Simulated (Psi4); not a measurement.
# ZnHBr (SMILES [ZnH][Br]) at PBE0/def2-SVP (sweep point 4)

Aim: the vertical ionisation energy of ZnHBr at PBE0/def2-SVP (sweep point 4), from 2 runs. 

Program for the calculation: Psi4 1.11.

5 further runs of the same task are left out: 1 that didn't finish, 4 set aside as unsound or not needed.

## (1) The molecule

ZnHBr: 3 atoms, total charge 0, spin state singlet. As SMILES, `[ZnH][Br]`. The coordinates come from a PBE0-D4/def2-TZVP relaxation.

Bond lengths: Zn1–Br2 2.242 Å, Zn1–H3 1.524 Å. Angles: Br2–Zn1–H3 180.0°.

## (2) A single-point energy at PBE0/def2-SVP (sweep point 4)

The input, brhzn.dat:

```
memory 1600 mb

molecule molecule1 {
  0 1
  Zn    -0.193800    -0.111300    -0.118200
  Br     1.589400     0.729900     0.948500
  H     -1.406500    -0.683300    -0.843500
  symmetry c1
}

set globals {
  basis                def2-SVP
  puream               true
  scf_type             pk
  dft_radial_points    99
  dft_spherical_points 590
  d_convergence        1e-05
  e_convergence        1e-05
}

e, wfn = energy("pbe0", return_wfn=True)
```

On the command line:

```
$ psi4 brhzn.dat brhzn.out -n 1
```

brhzn.out (excerpt; [...] marks lines left out):

```text
[...]
  Running in c1 symmetry.
[...]
  Nuclear repulsion =  263.194240811802160
[...]
  Multiplicity = 1
[...]
  Nalpha       = 33
  Nbeta        = 33
[...]
    Number of basis functions: 68
[...]
   @RKS iter   1: -4351.08914576569077   -2.68020e+00   3.72341e-02 DIIS/ADIIS
[...]
   @RKS iter  10: -4353.07823431492307   -3.50641e-07   2.52529e-06 DIIS
[...]
    Orbital Energies [Eh]
    ---------------------
    Doubly Occupied:
       1A   -483.168578     2A   -347.643544     3A    -62.602596
       4A    -56.391232     5A    -56.389592     6A    -56.389592
       7A    -42.394177     8A    -37.348820     9A    -37.348820
      10A    -37.347434    11A     -8.748202    12A     -6.558855
      13A     -6.552207    14A     -6.552207    15A     -4.919513
      16A     -3.296412    17A     -3.296412    18A     -3.294575
      19A     -2.645111    20A     -2.643083    21A     -2.643083
      22A     -2.637800    23A     -2.637799    24A     -0.765759
      25A     -0.557247    26A     -0.547671    27A     -0.547671
      28A     -0.547177    29A     -0.547177    30A     -0.375089
      31A     -0.326880    32A     -0.296953    33A     -0.296953
[...]
  @RKS Final Energy: -4353.07823431492307
   => Energetics <=
    Nuclear Repulsion Energy =            263.1942408118021604
    One-Electron Energy =               -6590.4476871736478643
    Two-Electron Energy =                2096.6376184284340525
    DFT Exchange-Correlation Energy =    -122.4624063815109309
    Empirical Dispersion Energy =           0.0000000000000000
    VV10 Nonlocal Energy =                  0.0000000000000000
    Total Energy =                      -4353.0782343149230655
[...]
 Multipole Moments:
 ------------------------------------------------------------------------------------
     Multipole            Electronic (a.u.)      Nuclear  (a.u.)        Total (a.u.)
 ------------------------------------------------------------------------------------
 L = 1.  Multiply by 2.5417464519 to convert [e a0] to [Debye]
 Dipole X            :         -0.0001050            0.0000684           -0.0000366
 Dipole Y            :         -0.0001549            0.0001010           -0.0000540
 Dipole Z            :          5.9621097           -6.6630711           -0.7009615
 Magnitude           :                                                    0.7009615
[...]
```

Run time: 7.2 s. Hardware: 1 thread of Intel Xeon Platinum 8259CL at 2.50GHz (Skylake/Cascade Lake), shared host; peak memory 0.48 GiB.

## (3) The doublet cation, same level

The input, job.in:

```
memory 1600 MB

molecule m {
  1 2
  Zn    -0.193800    -0.111300    -0.118200
  Br     1.589400     0.729900     0.948500
  H     -1.406500    -0.683300    -0.843500
  symmetry c1
}

set {
  basis def2-SVP
  reference uks
  puream true
  scf_type pk
  dft_radial_points 99
  dft_spherical_points 590
  d_convergence 1e-05
  e_convergence 1e-05
  maxiter 150
}

result, w = energy("pbe0", return_wfn=True)
```

On the command line:

```
$ psi4 -i job.in -o job.out -n 1
```

job.out (excerpt; [...] marks lines left out):

```text
[...]
  Running in c1 symmetry.
[...]
  Nuclear repulsion =  263.194240811802160
[...]
  Multiplicity = 2
[...]
  Nalpha       = 33
  Nbeta        = 32
[...]
    Number of basis functions: 68
[...]
   @UKS iter   1: -4350.71583862457464   -2.30690e+00   3.67877e-02 ADIIS/DIIS
[...]
   @UKS iter  11: -4352.68016165393874   -5.76583e-07   3.41819e-06 DIIS
[...]
   @S^2 Observed:                7.524397900E-01
[...]
    Orbital Energies [Eh]
    ---------------------
    Alpha Occupied:
       1A   -483.527937     2A   -347.879066     3A    -62.961089
       4A    -56.753995     5A    -56.747567     6A    -56.746097
       7A    -42.629572     8A    -37.584463     9A    -37.583424
      10A    -37.583233    11A     -9.108489    12A     -6.928572
      13A     -6.911195    14A     -6.905042    15A     -5.155372
      16A     -3.532235    17A     -3.531898    18A     -3.530135
      19A     -3.011817    20A     -3.008831    21A     -3.003927
      22A     -2.991578    23A     -2.991348    24A     -1.119692
      25A     -0.799858    26A     -0.787232    27A     -0.783913
      28A     -0.780601    29A     -0.780589    30A     -0.663176
      31A     -0.662712    32A     -0.612253    33A     -0.535435
[...]
  @UKS Final Energy: -4352.68016165393874
   => Energetics <=
    Nuclear Repulsion Energy =            263.1942408118021604
    One-Electron Energy =               -6570.8755560913969020
    Two-Electron Energy =                2077.2257594683160278
    DFT Exchange-Correlation Energy =    -122.2246058426588604
    Empirical Dispersion Energy =           0.0000000000000000
    VV10 Nonlocal Energy =                  0.0000000000000000
    Total Energy =                      -4352.6801616539378301
[...]
 Multipole Moments:
 ------------------------------------------------------------------------------------
     Multipole            Electronic (a.u.)      Nuclear  (a.u.)        Total (a.u.)
 ------------------------------------------------------------------------------------
 L = 1.  Multiply by 2.5417464519 to convert [e a0] to [Debye]
 Dipole X            :         -0.0003433            0.0000684           -0.0002748
 Dipole Y            :         -0.0003539            0.0001010           -0.0002529
 Dipole Z            :          6.7154086           -6.6630711            0.0523374
 Magnitude           :                                                    0.0523388
[...]
```

Run time: 9.9 s. Hardware: 1 thread of Intel Xeon Platinum 8259CL at 2.50GHz (Skylake/Cascade Lake), shared host; peak memory 0.48 GiB.

## (4) What came out

Level: PBE0/def2-SVP (sweep point 4).

| quantity | value |
| --- | --- |
| singlet ZnHBr: total energy | -4353.07823 Eh |
| singlet ZnHBr: dipole moment | 1.78 D |
| singlet ZnHBr: HOMO energy | -8.08 eV |
| singlet ZnHBr: LUMO energy | -0.26 eV |
| singlet ZnHBr: HOMO–LUMO gap | 7.82 eV |
| doublet cation: total energy | -4352.68016 Eh |
| doublet cation: HOMO energy (highest over α and β) | -14.56 eV |
| doublet cation: LUMO energy (lowest over α and β) | -13.53 eV |
| doublet cation: ⟨S²⟩ | 0.752 |
| vertical ionisation energy (to the doublet cation) | 10.832 eV |

**Reading.** The vertical ionisation energy comes to 10.83 eV (1045 kJ/mol). −ε(HOMO) before ionisation, 8.08 eV, is 2.75 eV below this ionisation energy.
